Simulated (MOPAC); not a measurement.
**CH5InS (SMILES [CH3][InH][SH]): PM7**

Aim: the adiabatic ionisation energy of CH5InS at PM7, from 2 runs. 

The calculation is run with MOPAC 23.2.5.

6 further runs of the same task are left out: 1 that didn't finish, 5 set aside as unsound or not needed.

### 1 The system as given

CH5InS has 8 atoms, charge 0, and is taken as a singlet. SMILES: `[CH3][InH][SH]`. All atoms were displaced at random from a relaxed shape. The run starts from this shape.

Bond lengths: C1–In2 2.132 Å, In2–S3 2.392 Å, C1–H4 1.081 Å, C1–H5 1.082 Å, C1–H6 1.086 Å, In2–H7 1.713 Å, S3–H8 1.354 Å. Angles: C1–In2–S3 116.9°, C1–In2–H7 130.0°, S3–In2–H7 113.0°, In2–C1–H4 110.0°, In2–C1–H5 111.0°, In2–C1–H6 110.6°, In2–S3–H8 93.9°, H4–C1–H5 107.5°, H4–C1–H6 108.0°, H5–C1–H6 109.8°.

### 2 A structure relaxation at PM7

The input, ch5ins.mop:

```
PM7 GNORM=0.05 BONDS CYCLES=300 DISP MULLIK AUX(PRECISION=6) THREADS=1
optimise of CH5InS
[CH3][InH][SH]
C     -0.656346     1.039540     0.282185
In     0.663353    -0.246310    -0.790989
S      1.029193    -2.427787     0.120335
H     -1.599145     1.119760    -0.239897
H     -0.863427     0.646162     1.268563
H     -0.233748     2.035974     0.365673
H      1.523070     0.024606    -2.247859
H      0.215599    -2.220842     1.182370
```

The run is started by

```
$ mopac ch5ins.mop
```

ch5ins.out:

```text
MOPAC v23.2.5
PM7 CALCULATION RESULTS
[...]
 *  GNORM      - EXIT WHEN GRADIENT NORM DROPS BELOW 0.050
[...]
           Empirical Formula: C H5 In S  =     8 atoms
      MOLECULAR POINT GROUP   :   C1
[...]
 CYCLE:     1 TIME:   0.004 TIME LEFT:  2.00D  GRAD.:    35.409 HEAT:  29.45114
[...]
 CYCLE:    38 TIME:   0.000 TIME LEFT:  2.00D  GRAD.:     0.050 HEAT:  25.48531
[...]
     SCF FIELD WAS ACHIEVED
[...]
                              SUM =         25.48531 KCAL/MOL = FINAL HEAT OF FORMATION
          TOTAL ENERGY            =       -420.97601 EV
          ELECTRONIC ENERGY       =      -1058.61995 EV
          CORE-CORE REPULSION     =        637.64394 EV
          COSMO AREA              =        123.21 SQUARE ANGSTROMS
          COSMO VOLUME            =        108.71 CUBIC ANGSTROMS
          GRADIENT NORM           =          0.04961          =       0.01754 PER ATOM
          IONIZATION POTENTIAL    =          8.992805 EV
          HOMO LUMO ENERGIES (EV) =         -8.993 -0.318
          NO. OF FILLED LEVELS    =          9
          MOLECULAR WEIGHT        =        163.9305         POINT GROUP:  C1
[...]
                             CARTESIAN COORDINATES
   1    C       -0.665704262     1.155776877     0.212971016
   2   In        0.638970097    -0.253626269    -0.742620122
   3    S        1.080302687    -2.526977617     0.101990607
   4    H       -1.615424322     1.218264691    -0.318199812
   5    H       -0.885649090     0.890556032     1.244933064
   6    H       -0.231669921     2.154882099     0.216454412
   7    H        1.425608345     0.226804809    -2.211610528
   8    H        0.353781688    -2.648590399     1.223408886
           Empirical Formula: C H5 In S  =     8 atoms
      MOLECULAR POINT GROUP   :   C1
[...]
              NET ATOMIC CHARGES AND DIPOLE CONTRIBUTIONS
  ATOM NO.   TYPE          CHARGE      No. of ELECS.   s-Pop       p-Pop       d-Pop
    1          C          -0.742552        4.7426     1.06678     3.67578
    2         In           0.714461        2.2855     0.58051     1.70503
    3          S          -0.680543        6.6805     1.89772     4.67760     0.10523
    4          H           0.154798        0.8452     0.84520
    5          H           0.149566        0.8504     0.85043
    6          H           0.155331        0.8447     0.84467
    7          H           0.053138        0.9469     0.94686
    8          H           0.195802        0.8042     0.80420
 DIPOLE           X         Y         Z       TOTAL
 POINT-CHG.    -0.278     3.988    -2.236     4.580
 HYBRID        -0.816    -0.907     1.778     2.156
 SUM           -1.094     3.081    -0.458     3.301
[...]
 * JOB ENDED NORMALLY *
[...]
```

It took 0.08 s on 1 thread of Intel Xeon 6975P-C (Granite Rapids), shared host.

Step by step:

```tsv
step	energy from the first frame kept (eV)	largest force (eV/Å)
0	0.0000	1.0453
2	-0.0678	0.6681
4	-0.1000	0.7384
6	-0.1274	0.2139
8	-0.1412	0.1760
10	-0.1491	0.1581
12	-0.1550	0.1587
14	-0.1624	0.1605
16	-0.1654	0.0829
18	-0.1678	0.0681
20	-0.1707	0.0771
22	-0.1717	0.0308
24	-0.1719	0.0178
26	-0.1719	0.0040
28	-0.1719	0.0033
30	-0.1719	0.0055
32	-0.1720	0.0059
34	-0.1720	0.0031
36	-0.1720	0.0014
37	-0.1720	0.0013
```

After the run. Bond lengths: C1–In2 2.145 Å, In2–S3 2.465 Å, C1–H4 1.090 Å, C1–H5 1.088 Å, C1–H6 1.089 Å, In2–H7 1.734 Å, S3–H8 1.342 Å. Angles: C1–In2–S3 124.2°, C1–In2–H7 118.1°, S3–In2–H7 117.7°, In2–C1–H4 110.5°, In2–C1–H5 112.7°, In2–C1–H6 111.2°, In2–S3–H8 105.8°, H4–C1–H5 107.5°, H4–C1–H6 107.2°, H5–C1–H6 107.5°.

### 3 The doublet cation: a structure relaxation at PM7

The input, job.mop:

```
PM7 CYCLES=300 DISP GNORM=0.05 UHF DOUBLET CHARGE=1 AUX(PRECISION=9) THREADS=1
CH5InS charge 1

C     -0.665704 +1     1.155777 +1     0.212971 +1
In     0.638970 +1    -0.253626 +1    -0.742620 +1
S      1.080303 +1    -2.526978 +1     0.101991 +1
H     -1.615424 +1     1.218265 +1    -0.318200 +1
H     -0.885649 +1     0.890556 +1     1.244933 +1
H     -0.231670 +1     2.154882 +1     0.216454 +1
H      1.425608 +1     0.226805 +1    -2.211611 +1
H      0.353782 +1    -2.648590 +1     1.223409 +1
```

The run is started by

```
$ mopac job.mop
```

job.out:

```text
MOPAC v23.2.5
PM7 CALCULATION RESULTS
[...]
 *  GNORM      - EXIT WHEN GRADIENT NORM DROPS BELOW 0.050
[...]
           Empirical Formula: C H5 In S  =     8 atoms
      MOLECULAR POINT GROUP   :   C1
[...]
 CYCLE:     1 TIME:   0.008 TIME LEFT:  2.00D  GRAD.:    52.068 HEAT:  227.9180
[...]
 CYCLE:   249 TIME:   0.004 TIME LEFT:  2.00D  GRAD.:     0.121 HEAT:  224.3579
[...]
     SCF FIELD WAS ACHIEVED
[...]
                              SUM =        224.35794 KCAL/MOL = FINAL HEAT OF FORMATION
          TOTAL ENERGY            =       -412.35220 EV
          ELECTRONIC ENERGY       =      -1048.92794 EV
          CORE-CORE REPULSION     =        636.57574 EV
          COSMO AREA              =        124.17 SQUARE ANGSTROMS
          COSMO VOLUME            =        109.75 CUBIC ANGSTROMS
          GRADIENT NORM           =          0.12115          =       0.04283 PER ATOM
          IONIZATION POTENTIAL    =         15.079757 EV
          ALPHA SOMO LUMO (EV)    =        -15.080 -6.891
          BETA  SOMO LUMO (EV)    =        -15.122 -8.078
          NO. OF ALPHA ELECTRONS  =          9
          NO. OF BETA  ELECTRONS  =          8
          MOLECULAR WEIGHT        =        163.9305         POINT GROUP:  C1
[...]
                             CARTESIAN COORDINATES
   1    C       -0.651680292     1.117582044     0.210647238
   2   In        0.775781683    -0.161720286    -0.716423439
   3    S        1.071253015    -2.510154916     0.278431822
   4    H       -1.668017752     0.914915965    -0.147071467
   5    H       -0.681892558     1.048826607     1.299366919
   6    H       -0.461836476     2.170567503    -0.030603494
   7    H        0.536552428    -0.140208927    -2.448765256
   8    H       -0.135767406    -3.096140980     0.215339479
           Empirical Formula: C H5 In S  =     8 atoms
      MOLECULAR POINT GROUP   :   C1
[...]
              NET ATOMIC CHARGES AND DIPOLE CONTRIBUTIONS
  ATOM NO.   TYPE          CHARGE      No. of ELECS.   s-Pop       p-Pop       d-Pop
    1          C          -0.700373        4.7004     1.06598     3.63439
    2         In           0.732282        2.2677     0.46223     1.80549
    3          S           0.137551        5.8624     1.88504     3.86169     0.11572
    4          H           0.181903        0.8181     0.81810
    5          H           0.163643        0.8364     0.83636
    6          H           0.180580        0.8194     0.81942
    7          H           0.123437        0.8766     0.87656
    8          H           0.180977        0.8190     0.81902
 DIPOLE           X         Y         Z       TOTAL
 POINT-CHG.     0.119    -2.773    -1.336     3.080
 HYBRID         1.365    -0.472     2.114     2.560
 SUM            1.484    -3.245     0.779     3.652
[...]
                    (S**2)  =    0.770399
[...]
 * JOB ENDED NORMALLY *
[...]
```

It took 0.48 s on 1 thread of Intel Xeon 6975P-C (Granite Rapids), shared host.

Step by step:

```tsv
step	energy from the first frame kept (eV)	largest force (eV/Å)
0	0.0000	1.6303
10	-0.0978	0.0493
20	-0.0988	0.0091
30	-0.0992	0.0093
40	-0.1010	0.0564
50	-0.1264	0.1792
60	-0.1462	0.0817
70	-0.1477	0.0053
80	-0.1484	0.0298
90	-0.1487	0.0303
100	-0.1487	0.0189
110	-0.1488	0.0245
120	-0.1488	0.0188
130	-0.1489	0.0249
140	-0.1489	0.0178
150	-0.1503	0.0482
160	-0.1511	0.0168
170	-0.1516	0.0060
180	-0.1520	0.0121
190	-0.1528	0.0108
200	-0.1535	0.0042
210	-0.1536	0.0129
220	-0.1540	0.0152
230	-0.1544	0.0091
240	-0.1544	0.0040
248	-0.1544	0.0028
```

After the run. Bond lengths: C1–In2 2.129 Å, In2–S3 2.568 Å, C1–H4 1.096 Å, C1–H5 1.091 Å, C1–H6 1.097 Å, In2–H7 1.749 Å, S3–H8 1.343 Å. Angles: C1–In2–S3 117.3°, C1–In2–H7 109.4°, S3–In2–H7 114.3°, In2–C1–H4 111.6°, In2–C1–H5 114.5°, In2–C1–H6 111.4°, In2–S3–H8 106.1°, H4–C1–H5 106.8°, H4–C1–H6 105.4°, H5–C1–H6 106.5°.

### 4 Results

At PM7:

```
                                                               quantity           value
                                    run 1, PM7: total energy at the end    -15.47058 Eh
                                              run 1, PM7: dipole moment          3.30 D
                                                run 1, PM7: HOMO energy        -8.99 eV
                                                run 1, PM7: LUMO energy        -0.32 eV
                                              run 1, PM7: HOMO–LUMO gap         8.68 eV
                                          run 1, PM7: dispersion energy    -1.52 kJ/mol
                                          run 1, PM7: heat of formation   25.5 kcal/mol
                                doublet cation: total energy at the end    -15.15366 Eh
                             doublet cation: HOMO energy (over α and β)       -15.08 eV
                             doublet cation: LUMO energy (over α and β)        -8.08 eV
                                      doublet cation: dispersion energy    -1.51 kJ/mol
                                      doublet cation: heat of formation  224.4 kcal/mol
                                                   doublet cation: ⟨S²⟩           0.770
adiabatic ionisation energy (to the doublet cation, no zero-point term)        8.624 eV
```

**Reading.** The adiabatic ionisation energy (to the doublet cation, no zero-point term) is 8.62 eV (832 kJ/mol). The optimisation (run 1, PM7) took 37 steps and changed the energy by -0.172 eV. The optimisation (doublet cation) took 248 steps and changed the energy by -0.154 eV.
